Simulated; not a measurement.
**CH₂Br radical: an energy map over angle H3–C1–Br2 and angle H4–C1–Br2**

The runs use an electronic-structure code; UHF-MP2, frozen core/def2-TZVP.

### 1 The starting structure

SMILES `[CH2]Br`, 4 atoms, charge 0, spin multiplicity 2.

Atoms are counted from 1 here; the program's logs count them from 0.

Bond lengths: C1–Br2 1.853 Å, C1–H3 1.097 Å, C1–H4 1.097 Å. Angles: Br2–C1–H3 118.0°, Br2–C1–H4 118.0°, H3–C1–H4 124.0°.

As a file:

```xyz
4

C    -0.00924   -0.19015   -0.11071
Br    0.18538    1.38515    0.84467
H    -0.35758   -0.12282   -1.14894
H     0.23704   -1.13238    0.39457
```

### 3 Plan of the scan

The axes are (1) angle H3–C1–Br2: 13 values from 72.8 to 162.8 °; (2) angle H4–C1–Br2: 13 values from 72.8 to 162.8 °.

Nothing else is relaxed (all other coordinates rigid). Energies count from the relaxed molecule at the same level. Points are written as (first, second).

(The set-up runs are not shown.)

### 4 The run at (132.8°, 72.8°)

input.yaml

```yaml
crystal:
  periodic: [false, false, false]
  atoms:
    - { symbol: C, position_ang: [-0.044496, -0.194697, -0.100106] }
    - { symbol: Br, position_ang: [0.19109, 1.371135, 0.833307] }
    - { symbol: H, position_ang: [-0.327248, -0.40414, -1.116554] }
    - { symbol: H, position_ang: [0.379106, -0.45383, 0.854038] }
magnetization:
  spin_polarized: true
  initial_magnetization: 1
basis:
  gaussian: { orbitals: def2-TZVP }
hamiltonian:
  xc: hf
output:
  forces: true
correlation:
  method: mp2
scf:
  omitted_lower_state_checks: [cluster_reference]
```

Started as:

```bash
$ dft run input.yaml --threads 1 --pin off --max-ram 2560MiB --backend cpu --events-out ev --progress --plain --runs-dir out
```

What time and memory should one allow on 1 thread of Arm Neoverse V2, shared host?

About 2.7 s, with a peak of 0.18 GiB.
